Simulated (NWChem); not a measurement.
System meant: C₂H₂BrF; SMILES C(=C/Br)/F

Input file for NWChem:

```
start job
memory heap 200 mb stack 900 mb global 1100 mb
geometry units angstroms noautoz
  F     -0.794582     2.056352     0.000000
  C      0.491050     1.757554     0.000000
  C      0.959803     0.512779     0.000000
  Br    -0.141173    -0.994593     0.000000
  H      1.148575     2.632409     0.000000
  H      2.033291     0.323103     0.000000
end
basis spherical
  * library def2-svp
end
dft
  xc b3lyp
  iterations 4
  mulliken
end
task dft energy
```

End of the output:

```
    Atom       Charge   Shell Charges
 -----------   ------   -------------------------------------------------------
    1 F    9     9.05   1.98  1.01  0.73  3.23  2.09  0.01
    2 C    6     5.95   1.96  0.61  0.30  1.83  1.06  0.18
    3 C    6     6.18   1.97  0.63  0.34  1.87  1.29  0.09
    4 Br  35    34.88   2.00  2.00  1.96  1.13  0.71  5.99  5.81  2.46  2.76  7.84  2.04  0.19
    5 H    1     0.97   0.64  0.27  0.07
    6 H    1     0.96   0.63  0.26  0.07

 center of mass
 --------------
 x =  -0.08075128 y =  -0.16297811 z =   0.00000000

 moments of inertia (a.u.)
 ------------------
         735.181947281106           0.000000000000           0.000000000000
           0.000000000000         117.008491849020           0.000000000000
           0.000000000000           0.000000000000         852.190439130125

     Multipole analysis of the density
     ---------------------------------

     L   x y z        total         alpha         beta         nuclear
     -   - - -        -----         -----         ----         -------
     0   0 0 0     -0.000000    -29.000000    -29.000000     58.000000

     1   1 0 0      0.684210      0.342105      0.342105      0.000000
     1   0 1 0      0.273408      0.136704      0.136704     -0.000000
     1   0 0 1      0.000000      0.000000      0.000000      0.000000

     2   2 0 0    -24.183773    -45.685615    -45.685615     67.187458
     2   1 1 0      2.612873     -2.570134     -2.570134      7.753141
     2   1 0 1     -0.000000     -0.000000     -0.000000      0.000000
     2   0 2 0    -24.141246   -190.295939   -190.295939    356.450631
     2   0 1 1     -0.000000     -0.000000     -0.000000      0.000000
     2   0 0 2    -26.704715    -13.352358    -13.352358      0.000000

 ------------------------------------------------------------------------
 dft energy failed                                                                                  0
 ------------------------------------------------------------------------
 ------------------------------------------------------------------------
  current input line :
    19: task dft energy
 ------------------------------------------------------------------------
 ------------------------------------------------------------------------
 This type of error is most commonly associated with calculations not reaching convergence criteria
 ------------------------------------------------------------------------
 For more information see the NWChem manual at https://nwchemgit.github.io

0:dft energy failed:Received an Error in Communication
```

Question: What is wrong, and how is it mended?

Answer: The run did not converge; its last values are not results. Cause: the SCF was allowed too few iterations. This input runs:
```
start job
memory heap 200 mb stack 900 mb global 1100 mb
geometry units angstroms noautoz
  F     -0.794582     2.056352     0.000000
  C      0.491050     1.757554     0.000000
  C      0.959803     0.512779     0.000000
  Br    -0.141173    -0.994593     0.000000
  H      1.148575     2.632409     0.000000
  H      2.033291     0.323103     0.000000
end
basis spherical
  * library def2-svp
end
dft
  xc b3lyp
  iterations 150
  mulliken
end
task dft energy
```
It converges to -2750.95574 Ha (B3LYP/def2-SVP).
